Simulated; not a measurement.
# Mo3F: a trial structure relaxed

Where does Mo3F go from the start given, anti-BiF3 (D0_3) type (Fm-3m, No. 225)?

Method: DFT PBE, scalar-relativistic, plane waves, PAW.

### Step 1. Starting point

The structure is cubic, space group Fm-3m (No. 225). Conventional cell: a = 6.303 Å, b = 6.303 Å, c = 6.303 Å, α = 90.00°, β = 90.00°, γ = 90.00°. Mo (site symmetry m-3m) is surrounded by 8 Mo at 2.73 Å. Around Mo (site symmetry -43m) lie 4 Mo at 2.73 Å and 4 F at 2.73 Å. F (site symmetry m-3m) is surrounded by 8 Mo at 2.73 Å.

As a file:

```
Mo F
1.0
     0.00000    3.15138    3.15138
     3.15138    0.00000    3.15138
     3.15138    3.15138    0.00000
Mo F
3 1
Direct
  0.50000 0.50000 0.50000
  0.25000 0.25000 0.25000
  0.75000 0.75000 0.75000
  0.00000 0.00000 0.00000
```

### Step 2. Quick check of gap, pressure and forces

The input, input.yaml:

```yaml
crystal:
  lattice:
    - [0.0, 3.1513809469, 3.1513809469]
    - [3.1513809469, 0.0, 3.1513809469]
    - [3.1513809469, 3.1513809469, 0.0]
  atoms:
    - { symbol: Mo, position: [0.5, 0.5, 0.5], spin: 1.0 }
    - { symbol: Mo, position: [0.25, 0.25, 0.25], spin: 1.0 }
    - { symbol: Mo, position: [0.75, 0.75, 0.75], spin: 1.0 }
    - { symbol: F, position: [0.0, 0.0, 0.0] }
basis:
  ecutwfc: 420
kpoints:
  mp_grid: { grid: [6, 6, 6] }
hamiltonian:
  xc: pbe
scf:
  occupations: { method: gaussian, width: 0.1 }
  lower_state_search: "off"
output:
  forces: true
  stress: true
  eigenvalues: true
  populations: true
magnetization:
  spin_polarized: true
```

Launch:

```bash
$ dft run input.yaml --threads 1 --pin off --max-ram 2560MiB --backend cpu --events-out ev --progress --plain --runs-dir out
```

The program printed, shortened:

```text
Warning: RAYON_NUM_THREADS=1 ignored (pool sized by the plan → 1); use --threads N
[...]
Pseudopotentials: kind: paw
Pseudopotential: Mo, paw, valence charge 14, recommended cutoff 420 eV (normal), Mo.paw
Pseudopotential: F, paw, valence charge 7, recommended cutoff 420 eV (normal), F.paw
Functional definition: PBE
[...]
Crystal: 4 atoms, lattice volume = 62.594 Å³
Basis set: ecut = 420 eV, 1243 PW (Γ), exchange–correlation on 60×60×60 points (8 copies of the dense FFT grid, shifted against one another)
Bands: 32, of which v1, the nominal top of the filled ones, is band 25 counted from 1 (24 counted from 0)
Symmetry: 48 space group operations
Space group: Fm-3m (ITA 225), of the structure as read, at distance tolerance 4.0e-5 Å
Magnetic group: BNS 225.116 (UNI 1618), of the structure as read, at distance tolerance 4.0e-5 Å
k-points: 16 of 216
[...]
WARN: the starting moments were not kept: the SCF closed with an absolute magnetisation of 2.0e-4 μB, where they sum to 3 μB in size (3 sites). That is at most 0.1 of that sum. Measured as dr2_m measures the in/out step, that magnetisation stands 3.7e-9 eV from none, at or under the [...]
Free energy (F): -15671.793057 eV
[...]
E sigma→0 (E₀):  -15671.773601 eV
Entropy (-TS):   -0.038912 eV (-9.728 meV/atom)
Fermi energy:    15.931056 eV
[...]
--- Forces (eV/Å), atoms counted from 1 ---
  atom   1  Mo     0.00000000    -0.00000000    -0.00000000
  atom   2  Mo     0.00000000     0.00000000    -0.00000000
  atom   3  Mo     0.00000000     0.00000000     0.00000000
  atom   4  F     -0.00000000     0.00000000    -0.00000000
[...]
--- Stress (GPa, compression-positive) ---
       -9.967203       0.000000       0.000000
        0.000000      -9.967203       0.000000
       -0.000000      -0.000000      -9.967203
  P = ⅓ Tr σ = -9.9672 GPa (-99.672 kbar)
--- Band table (eV; the first three rows and the last of 32) ---
[...]
--- Löwdin populations: 4 sites ---
  site symbol       q [e]    m [muB]
     0     Mo     13.8562    -0.0000
     1     Mo     13.7182     0.0001
     2     Mo     13.7182     0.0001
     3      F      7.5118     0.0000
  spilling = 0.003993 (of n_electrons = 49.000000)
```

It took 8.1 s on 1 thread of Arm Neoverse V2, shared host; peak memory 0.33 GiB.

Per atom:

| atom | Löwdin electrons |
| --- | --- |
| Mo1 | 13.86 |
| Mo2 | 13.72 |
| Mo3 | 13.72 |
| F4 | 7.51 |

The Löwdin counts miss 0.20 of the 49 electrons, which the atomic orbitals do not span, so they are no charges.

The probe gives pressure -10.0 GPa, largest force 0.00 eV/Å, gap on this mesh none (metal). Stress or forces are large, so a loose relaxation on a coarse mesh comes first.

### Step 3. A loose first relaxation

The input, input.yaml:

```yaml
crystal:
  lattice:
    - [0.0, 3.1513809469, 3.1513809469]
    - [3.1513809469, 0.0, 3.1513809469]
    - [3.1513809469, 3.1513809469, 0.0]
  atoms:
    - { symbol: Mo, position: [0.5, 0.5, 0.5] }
    - { symbol: Mo, position: [0.25, 0.25, 0.25] }
    - { symbol: Mo, position: [0.75, 0.75, 0.75] }
    - { symbol: F, position: [0.0, 0.0, 0.0] }
basis:
  ecutwfc: 420
kpoints:
  mp_grid: { grid: [6, 6, 6] }
hamiltonian:
  xc: pbe
scf:
  occupations: { method: gaussian, width: 0.1 }
  lower_state_search: "off"
output:
  forces: true
  stress: true
  eigenvalues: true
relax:
  adjacent_minimum: "off"
  f_tol: 0.04
  max_steps: 70
  cell: { stress_tol: 0.4 }
```

Launch:

```bash
$ dft run input.yaml --threads 1 --pin off --max-ram 2560MiB --backend cpu --events-out ev --progress --plain --runs-dir out
```

The program printed:

```text
Warning: RAYON_NUM_THREADS=1 ignored (pool sized by the plan → 1); use --threads N
Engine: dft, aarch64-unknown-linux-gnu
[... 4 set-up lines as earlier in the session ...]
  parameter kappa = 0.804
  parameter beta = 0.06672455060314922
  exchange = pbe_x(kappa = kappa, mu = beta*pi^2/3)
  correlation = pbe_c(beta = beta)
Crystal: 4 atoms, lattice volume = 62.594 Å³
Basis set: ecut = 420 eV, 1243 PW (Γ), exchange–correlation on 60×60×60 points (8 copies of the dense FFT grid, shifted against one another)
Bands: 30, of which v1, the nominal top of the filled ones, is band 25 counted from 1 (24 counted from 0)
[... 2 set-up lines as earlier in the session ...]
k-points: 16 of 216
Non-local potential: Mo, projectors of the file, l = 0: 3, l = 1: 2, l = 2: 2, l = 3: 1
Non-local potential: F, projectors of the file, l = 0: 2, l = 1: 2, l = 2: 1
PAW form: soft (Blöchl's): semilocal exchange-correlation on the pseudo side does not see the compensation charge
PAW one-centre angular grid: Mo, 590 points (default); XC on 64 Gauss nodes
PAW one-centre angular grid: F, 110 points (default); XC on 64 Gauss nodes
Initial density: superposition of atomic densities (neutral atoms: chi_scale 0, normalization atom), corrected by the library's trained network
Initial wavefunctions: pseudopotential atomic-orbital guess
Functional: x = pbe(κ = 0.804, μ = 0.2195149727645171), c = pbe(β = 0.06672455060314922)
SCF iter   1: F=—  HF=-15671.795175 eV  |F-HF|=—  |Δ(HF+E_count)|=         —  Δρ=7.79e-3  dr2=6.13e-2  ethr=1.77e-3  ⟨swp⟩=5.4  Hψ=1774  notcnv=0
preconditioner: auto → Kerker (q_TF=auto, 2.619 Å⁻¹)  [metal: Δε(μ)=0.048 eV  Ē_g=5.797 eV  σ=0.100 eV  W_gap=0.26  n_scr=14 (ndim 8)  ℏωp=23.5 eV  f_vac=0.000  D(μ)=7.40/eV (n_scr^D=112)]
SCF iter   2: F=—  HF=-15671.793494 eV  |F-HF|=—  |Δ(HF+E_count)|=   1.68e-3  Δρ=4.00e-3  dr2=1.26e-2  ethr=1.25e-4  ⟨swp⟩=1.0  Hψ=608  notcnv=0  defer=1
SCF iter   3: F=—  HF=-15671.793048 eV  |F-HF|=—  |Δ(HF+E_count)|=   4.46e-4  Δρ=6.27e-4  dr2=1.25e-4  ethr=2.56e-5  ⟨swp⟩=1.9  Hψ=513  notcnv=0  defer=1
SCF iter   4: F=—  HF=-15671.793053 eV  |F-HF|=—  |Δ(HF+E_count)|=   4.61e-6  Δρ=1.08e-4  dr2=9.96e-6  ethr=2.54e-7  ⟨swp⟩=2.3  Hψ=671  notcnv=0  defer=1
SCF iter   5: F=—  HF=-15671.793057 eV  |F-HF|=—  |Δ(HF+E_count)|=   4.20e-6  Δρ=3.96e-5  dr2=1.68e-6  ethr=2.03e-8  ⟨swp⟩=2.1  Hψ=612  notcnv=0  defer=1
SCF iter   6: F=—  HF=-15671.793057 eV  |F-HF|=—  |Δ(HF+E_count)|=   1.73e-7  Δρ=1.07e-5  dr2=1.13e-7  ethr=3.43e-9  ⟨swp⟩=2.2  Hψ=595  notcnv=0  defer=1
SCF iter   7: F=-15671.793057 eV  HF=-15671.793057 eV  |F-HF|=5.48e-9  |Δ(HF+E_count)|=   1.82e-8  Δρ=4.43e-6  dr2=8.63e-9  ethr=2.04e-10  ⟨swp⟩=6.6  Hψ=1689  notcnv=0
SCF 1 converged in 7 iterations: F = -15671.793057 eV  dr2 = 8.63e-9
relax step   1: F+E_penalty+E_count = -15671.79305658 eV  Δ(F+E_penalty+E_count) = +0.000e0 eV  max|allowed force component| = 6.939e-18 eV/Å  Δτ_max = 0.0000 Å  P = -9.967 GPa  Ω = 62.594 Å³  (7 SCF iters, dr2 threshold 1.00e-7 eV, accepted)
Crystal: 4 atoms, lattice volume = 54.004 Å³
Basis set: ecut = 420 eV, 1067 PW (Γ), exchange–correlation on 60×60×60 points (8 copies of the dense FFT grid, shifted against one another)
Initial density: handed on by an earlier stage of this run
Initial wavefunctions: those handed on with the density
iter 1 solved again at ethr=2.52e-3 eV; its pass at ethr=3.10e-3 eV (dr2=1.23e0 eV) is discarded
SCF iter   1: F=—  HF=-15671.907837 eV  |F-HF|=—  |Δ(HF+E_count)|=         —  Δρ=3.85e-2  dr2=1.23e0  ethr=2.52e-3  ⟨swp⟩=1.0  Hψ=2774  notcnv=0
preconditioner: auto → none  [insulator: Δε(μ)=0.110 eV  Ē_g=6.321 eV  σ=0.100 eV  W_gap=0.51  n_scr=14 (ndim 8)  ℏωp=25.3 eV  f_vac=0.000  D(μ)=4.24/eV (n_scr^D=58)  ε∞_Penn≈17.0]
SCF iter   2: F=—  HF=-15671.705336 eV  |F-HF|=—  |Δ(HF+E_count)|=   2.03e-1  Δρ=9.60e-3  dr2=1.05e-1  ethr=2.51e-3  ⟨swp⟩=2.1  Hψ=683  notcnv=0
SCF iter   3: F=—  HF=-15671.677738 eV  |F-HF|=—  |Δ(HF+E_count)|=   2.76e-2  Δρ=2.06e-3  dr2=4.05e-3  ethr=2.15e-4  ⟨swp⟩=1.6  Hψ=626  notcnv=0
SCF iter   4: F=—  HF=-15671.676477 eV  |F-HF|=—  |Δ(HF+E_count)|=   1.26e-3  Δρ=4.28e-4  dr2=8.76e-5  ethr=8.26e-6  ⟨swp⟩=2.0  Hψ=645  notcnv=0  defer=3
SCF iter   5: F=—  HF=-15671.676485 eV  |F-HF|=—  |Δ(HF+E_count)|=   8.08e-6  Δρ=8.82e-5  dr2=3.71e-6  ethr=1.79e-7  ⟨swp⟩=2.0  Hψ=668  notcnv=0  defer=3
SCF iter   6: F=-15671.676484 eV  HF=-15671.676484 eV  |F-HF|=4.08e-8  |Δ(HF+E_count)|=   7.35e-7  Δρ=2.39e-5  dr2=1.55e-7  ethr=8.16e-10  ⟨swp⟩=8.1  Hψ=2132  notcnv=0
SCF 2 converged in 6 iterations: F = -15671.676484 eV  dr2 = 1.55e-7
relax step   2: F+E_penalty+E_count = -15671.67648446 eV  Δ(F+E_penalty+E_count) = +1.166e-1 eV  max|allowed force component| = 1.272e-16 eV/Å  Δτ_max = 0.0000 Å  P = +18.364 GPa  Ω = 54.004 Å³  energy of the carried Pulay correction = +1.324e-2 eV  (6 SCF iters, dr2 threshold 4.00e-7 eV, rejected (line search))
Crystal: 4 atoms, lattice volume = 59.277 Å³
Basis set: ecut = 420 eV, 1139 PW (Γ), exchange–correlation on 60×60×60 points (8 copies of the dense FFT grid, shifted against one another)
iter 1 solved again at ethr=1.16e-3 eV; its pass at ethr=3.10e-3 eV (dr2=5.69e-1 eV) is discarded
SCF iter   1: F=—  HF=-15672.030157 eV  |F-HF|=—  |Δ(HF+E_count)|=         —  Δρ=2.35e-2  dr2=5.62e-1  ethr=1.16e-3  ⟨swp⟩=1.0  Hψ=2420  notcnv=0
preconditioner: auto → Kerker (q_TF=auto, 2.643 Å⁻¹)  [metal: Δε(μ)=0.029 eV  Ē_g=4.628 eV  σ=0.100 eV  W_gap=0.16  n_scr=14 (ndim 8)  ℏωp=23.1 eV  f_vac=0.000  D(μ)=7.79/eV (n_scr^D=112)]
SCF iter   2: F=—  HF=-15671.955587 eV  |F-HF|=—  |Δ(HF+E_count)|=   7.46e-2  Δρ=9.31e-3  dr2=1.32e-1  ethr=1.15e-3  ⟨swp⟩=1.9  Hψ=567  notcnv=0
SCF iter   3: F=—  HF=-15671.926107 eV  |F-HF|=—  |Δ(HF+E_count)|=   2.95e-2  Δρ=3.36e-3  dr2=1.67e-2  ethr=2.69e-4  ⟨swp⟩=1.0  Hψ=608  notcnv=0
SCF iter   4: F=—  HF=-15671.920854 eV  |F-HF|=—  |Δ(HF+E_count)|=   5.25e-3  Δρ=1.32e-3  dr2=8.85e-4  ethr=3.41e-5  ⟨swp⟩=2.0  Hψ=627  notcnv=0
SCF iter   5: F=—  HF=-15671.920669 eV  |F-HF|=—  |Δ(HF+E_count)|=   1.85e-4  Δρ=2.35e-4  dr2=1.77e-5  ethr=1.81e-6  ⟨swp⟩=2.1  Hψ=650  notcnv=0
SCF iter   6: F=—  HF=-15671.920694 eV  |F-HF|=—  |Δ(HF+E_count)|=   2.59e-5  Δρ=3.20e-5  dr2=5.82e-7  ethr=3.62e-8  ⟨swp⟩=2.1  Hψ=703  notcnv=0
SCF iter   7: F=—  HF=-15671.920695 eV  |F-HF|=—  |Δ(HF+E_count)|=   7.80e-7  Δρ=4.89e-6  dr2=1.26e-8  ethr=1.19e-9  ⟨swp⟩=2.0  Hψ=670  notcnv=0
SCF iter   8: F=-15671.920695 eV  HF=-15671.920695 eV  |F-HF|=9.09e-11  |Δ(HF+E_count)|=   5.01e-9  Δρ=1.03e-6  dr2=5.61e-10  ethr=5.22e-12  ⟨swp⟩=7.0  Hψ=1741  notcnv=0
SCF 3 converged in 8 iterations: F = -15671.920695 eV  dr2 = 5.61e-10
relax step   3: F+E_penalty+E_count = -15671.92069523 eV  Δ(F+E_penalty+E_count) = -1.276e-1 eV  max|allowed force component| = 7.864e-17 eV/Å  Δτ_max = 0.0000 Å  P = -1.489 GPa  Ω = 59.277 Å³  energy of the carried Pulay correction = +4.889e-3 eV  (8 SCF iters, accepted)
Crystal: 4 atoms, lattice volume = 58.795 Å³
iter 1 solved again at ethr=8.42e-6 eV; its pass at ethr=3.10e-3 eV (dr2=4.13e-3 eV) is discarded
SCF iter   1: F=—  HF=-15671.924514 eV  |F-HF|=—  |Δ(HF+E_count)|=         —  Δρ=2.10e-3  dr2=4.22e-3  ethr=8.42e-6  ⟨swp⟩=2.1  Hψ=2216  notcnv=0
preconditioner: auto → Kerker (q_TF=auto, 2.647 Å⁻¹)  [metal: Δε(μ)=0.021 eV  Ē_g=6.121 eV  σ=0.100 eV  W_gap=0.12  n_scr=14 (ndim 8)  ℏωp=24.2 eV  f_vac=0.000  D(μ)=6.98/eV (n_scr^D=112)]
SCF iter   2: F=—  HF=-15671.923982 eV  |F-HF|=—  |Δ(HF+E_count)|=   5.32e-4  Δρ=8.17e-4  dr2=9.79e-4  ethr=8.42e-6  ⟨swp⟩=1.3  Hψ=490  notcnv=0
SCF iter   3: F=—  HF=-15671.923767 eV  |F-HF|=—  |Δ(HF+E_count)|=   2.15e-4  Δρ=2.94e-4  dr2=1.32e-4  ethr=2.00e-6  ⟨swp⟩=1.6  Hψ=520  notcnv=0
SCF iter   4: F=—  HF=-15671.923738 eV  |F-HF|=—  |Δ(HF+E_count)|=   2.91e-5  Δρ=1.04e-4  dr2=5.20e-6  ethr=2.69e-7  ⟨swp⟩=2.0  Hψ=638  notcnv=0
iter 5 did not close the SCF: its close was put off for the readings that it lacked (scf_convergence_deferred on its scf_iter line)
SCF iter   5: F=-15671.923737 eV  HF=-15671.923737 eV  |F-HF|=2.71e-8  |Δ(HF+E_count)|=   9.69e-7  Δρ=1.87e-5  dr2=1.16e-7  ethr=1.06e-8  ⟨swp⟩=2.0  Hψ=657  notcnv=0
SCF iter   6: F=-15671.923737 eV  HF=-15671.923737 eV  |F-HF|=1.15e-9  |Δ(HF+E_count)|=   5.38e-8  Δρ=2.18e-6  dr2=1.51e-9  ethr=2.38e-10  ⟨swp⟩=2.1  Hψ=1599  notcnv=0
SCF 4 converged in 6 iterations: F = -15671.923737 eV  dr2 = 1.51e-9
relax step   4: F+E_penalty+E_count = -15671.92373744 eV  Δ(F+E_penalty+E_count) = -3.042e-3 eV  max|allowed force component| = 6.014e-17 eV/Å  Δτ_max = 0.0000 Å  P = -0.036 GPa  Ω = 58.795 Å³  energy of the carried Pulay correction = +5.622e-3 eV  (6 SCF iters, dr2 threshold 4.00e-7 eV, accepted)
Initial wavefunctions: pseudopotential atomic-orbital guess (no wavefunctions were taken with the density)
iter 1 solved again at ethr=2.35e-8 eV; its pass at ethr=3.10e-3 eV (dr2=1.15e-5 eV) is discarded
SCF iter   1: F=—  HF=-15671.919813 eV  |F-HF|=—  |Δ(HF+E_count)|=         —  Δρ=3.30e-4  dr2=9.35e-6  ethr=2.35e-8  ⟨swp⟩=3.8  Hψ=3206  notcnv=0
preconditioner: auto → Kerker (q_TF=auto, 2.647 Å⁻¹)  [metal: Δε(μ)=0.029 eV  Ē_g=6.141 eV  σ=0.100 eV  W_gap=0.16  n_scr=14 (ndim 8)  ℏωp=24.2 eV  f_vac=0.000  D(μ)=7.05/eV (n_scr^D=112)]
SCF iter   2: F=—  HF=-15671.919832 eV  |F-HF|=—  |Δ(HF+E_count)|=   1.88e-5  Δρ=1.52e-4  dr2=1.79e-6  ethr=1.91e-8  ⟨swp⟩=2.0  Hψ=642  notcnv=0
SCF iter   3: F=—  HF=-15671.919833 eV  |F-HF|=—  |Δ(HF+E_count)|=   1.28e-6  Δρ=3.18e-5  dr2=1.45e-7  ethr=3.64e-9  ⟨swp⟩=2.0  Hψ=594  notcnv=0
iter 4 did not close the SCF: its close was put off for the readings that it lacked (scf_convergence_deferred on its scf_iter line)
SCF iter   4: F=-15671.919833 eV  HF=-15671.919833 eV  |F-HF|=8.29e-10  |Δ(HF+E_count)|=   8.53e-8  Δρ=1.65e-6  dr2=1.57e-9  ethr=2.95e-10  ⟨swp⟩=2.0  Hψ=593  notcnv=0
iter 5 did not close the SCF: its close was put off for the readings that it lacked (scf_convergence_deferred on its scf_iter line)
SCF iter   5: F=-15671.919833 eV  HF=-15671.919833 eV  |F-HF|=1.53e-10  |Δ(HF+E_count)|=  3.27e-10  Δρ=4.54e-7  dr2=2.35e-10  ethr=3.21e-12  ⟨swp⟩=2.2  Hψ=633  notcnv=0
SCF iter   6: F=-15671.919833 eV  HF=-15671.919833 eV  |F-HF|=9.09e-12  |Δ(HF+E_count)|=  5.46e-11  Δρ=1.31e-7  dr2=1.06e-11  ethr=1.00e-12  ⟨swp⟩=2.2  Hψ=1359  notcnv=0
SCF 5 converged in 6 iterations: F = -15671.919833 eV  dr2 = 1.06e-11
relax step   5: F+E_penalty+E_count = -15671.91983291 eV  Δ(F+E_penalty+E_count) = +3.905e-3 eV  max|allowed force component| = 8.327e-17 eV/Å  Δτ_max = 0.0000 Å  P = -0.165 GPa  Ω = 58.795 Å³  stress off target by 1.65e-1 GPa  SCF on the basis re-selected at this cell (its energy is not comparable with the rows above)  (6 SCF iters)
basis re-selected at this cell: Δ(F+E_penalty+E_count) = +3.905e-3 eV, ΔP = -0.129 GPa vs the last step (what re-selecting the basis moved, of the pressure what is left beyond the Pulay correction that the steps carried, after the strain that the cell walked since its last selection, with what the two solves' SCF thresholds leave and, on support functions, any second-order correction that the steps lacked; it is no measure of the basis error at this ecutwfc). This SCF's stress stands 1.65e-1 GPa from its target on what of the cell is left free (relax.cell.stress_tol is 4.00e-1 GPa) and its largest allowed force component is 8.33e-17 eV/Å (relax.f_tol is 4.00e-2 eV/Å): within both
SCF converged after 6 iterations
Free energy (F): -15671.919833 eV
Harris-Foulkes:  -15671.919833 eV  (|F-HF|=9.09e-12)
Internal energy: -15671.884564 eV  (E = F + TS)
E sigma→0 (E₀):  -15671.902199 eV
Entropy (-TS):   -0.035268 eV (-8.817 meV/atom)
Fermi energy:    17.280836 eV
--- Per-component energies (eV) ---
  E_band       = -256.984921
  E_kinetic    = 1528.748086
  E_local      = -3034.574779  (includes V_loc(G=0)·N_el)
  E_nonlocal   = 507.227713
  E_hartree    = 1013.000389
  E_xc         = -627.154723
  E_vxc        = -785.188872  (∫ρ·V_xc dr)
  E_paw        = -9805.125655  (= ΣΔE_a)
  E_vpaw       = -499.200039  (= ΣTr[D̂ρ^β])
  E_aug_tail   = 0.002169  (compensation charges beyond the density's cutoff)
  E_ewald      = -5254.007765
  E_smearing   = -0.035268  (= −TS)
  E_closure    = 0.000000  (closes the sum)
  Σ components = -15671.919833   (vs F -15671.919833, Δ=0.00e0)
--- Forces (eV/Å), atoms counted from 1 ---
  atom   1  Mo     0.00000000    -0.00000000    -0.00000000
  atom   2  Mo    -0.00000000    -0.00000000    -0.00000000
  atom   3  Mo     0.00000000     0.00000000     0.00000000
  atom   4  F     -0.00000000     0.00000000     0.00000000
  max |Σ_I F_I| component: 1.85e-17 eV/Å
--- Stress (GPa, compression-positive) ---
       -0.164769      -0.000000       0.000000
        0.000000      -0.164769      -0.000000
        0.000000       0.000000      -0.164769
  P = ⅓ Tr σ = -0.1648 GPa (-1.648 kbar)
--- Band table (eV; the first three rows and the last of 16) ---
  k-point 0: bands = ["-43.5696", "-43.4093", "-42.9971", "-17.7491", "-17.7491", "-17.7491", "-17.6772", "-17.6772", "-17.6772", "-16.9153", "-16.9153", "-16.9153", "-6.4010", "11.2114", "11.2114", "11.2114", "12.4615", "13.3624", "13.3624", "15.7763", "15.7763", "15.7763", "16.7944", "16.7944", "16.7944", "19.7065", "19.7065", "19.7065", "19.9398", "19.9398"]
  k-point 1: bands = ["-43.5518", "-43.4146", "-43.0105", "-17.8485", "-17.8159", "-17.8159", "-17.6212", "-17.6212", "-17.5388", "-16.9578", "-16.9038", "-16.9038", "-6.3898", "10.9474", "11.1739", "11.1739", "13.2985", "13.7704", "13.7704", "15.3632", "15.5673", "15.5673", "16.8436", "16.8436", "16.9114", "19.0822", "19.0822", "19.3499", "19.8489", "19.8489"]
  k-point 2: bands = ["-43.5090", "-43.4299", "-43.0397", "-17.8870", "-17.8870", "-17.8634", "-17.5725", "-17.5725", "-17.4965", "-16.9910", "-16.8798", "-16.8798", "-6.3694", "10.8530", "11.1569", "11.1569", "14.6398", "14.6398", "14.6957", "14.8364", "15.3772", "15.3772", "16.8193", "16.8193", "17.0770", "17.9160", "17.9160", "18.3471", "19.7288", "19.7288"]
  k-point 15: bands = ["-43.4557", "-43.4421", "-43.0827", "-18.1103", "-17.9774", "-17.7238", "-17.6802", "-17.3943", "-17.3783", "-17.0398", "-16.8811", "-16.8358", "-6.3553", "10.9713", "11.3206", "11.4727", "13.9756", "14.2291", "14.6397", "15.1260", "15.3691", "15.9552", "16.5775", "16.9711", "17.2997", "18.2603", "18.3121", "18.4389", "19.8928", "20.4121"]
--- Relaxed structure (4 steps of the walk, 3 accepted, 1 SCFs on fresh bases) ---
  F+E_penalty+E_count = -15671.91983291 eV   max|allowed force component| = 8.327e-17 eV/Å   (the final SCF, on the basis selected at the relaxed cell)
  cell:  # Å, volume = 58.7954 Å³
    - [-2.8661467371364937e-34, 3.086297146958824, 3.086297146958824]
    - [3.086297146958824, -1.5286116412359528e-34, 3.086297146958824]
    - [3.086297146958824, 3.086297146958824, -9.55382256167923e-35]
  atoms:
    - { symbol: Mo, position: [0.5, 0.5, 0.5] }
    - { symbol: Mo, position: [0.25, 0.25, 0.25] }
    - { symbol: Mo, position: [0.75, 0.75, 0.75] }
    - { symbol: F, position: [4.088181753362961e-36, -5.679688032044406e-36, 3.4714730703739015e-36] }
```

Run time: 9.2 s. Hardware: 1 thread of Arm Neoverse V2, shared host; peak memory 0.32 GiB.

Relaxation path:

```
step  energy from step 1 (eV/cell)  largest force component (eV/Å)  pressure (GPa)  volume (Å³)
   1                        0.0000                          0.0000           -9.97        62.59
   2                        0.1166                          0.0000           18.36        54.00
   3                       -0.1276                          0.0000           -1.49        59.28
   4                       -0.1307                          0.0000           -0.04        58.80
   5                       -0.1268                          0.0000           -0.16        58.80
```

Step 1 is the start. Step 5 repeats the geometry before it on a plane-wave basis chosen anew for that cell, so its energy need not be comparable with the rows above. Step 2 was tried and not accepted.

Lengths and angles in the start's conventional setting:

|  | before | after | change |
| --- | --- | --- | --- |
| a (Å) | 6.303 | 6.173 | -2.1 % |
| b (Å) | 6.303 | 6.173 | -2.1 % |
| c (Å) | 6.303 | 6.173 | -2.1 % |
| volume (Å³/atom) | 15.65 | 14.70 | -6.1 % |
| shortest distance (Å) | 2.729 | 2.673 | -2.1 % |
| space group (0.01 Å) | Fm-3m | Fm-3m | same |

The run keeps the 48 symmetry operations of the start, so it could not have lowered the symmetry.

(Continued in part 2 of 3.)
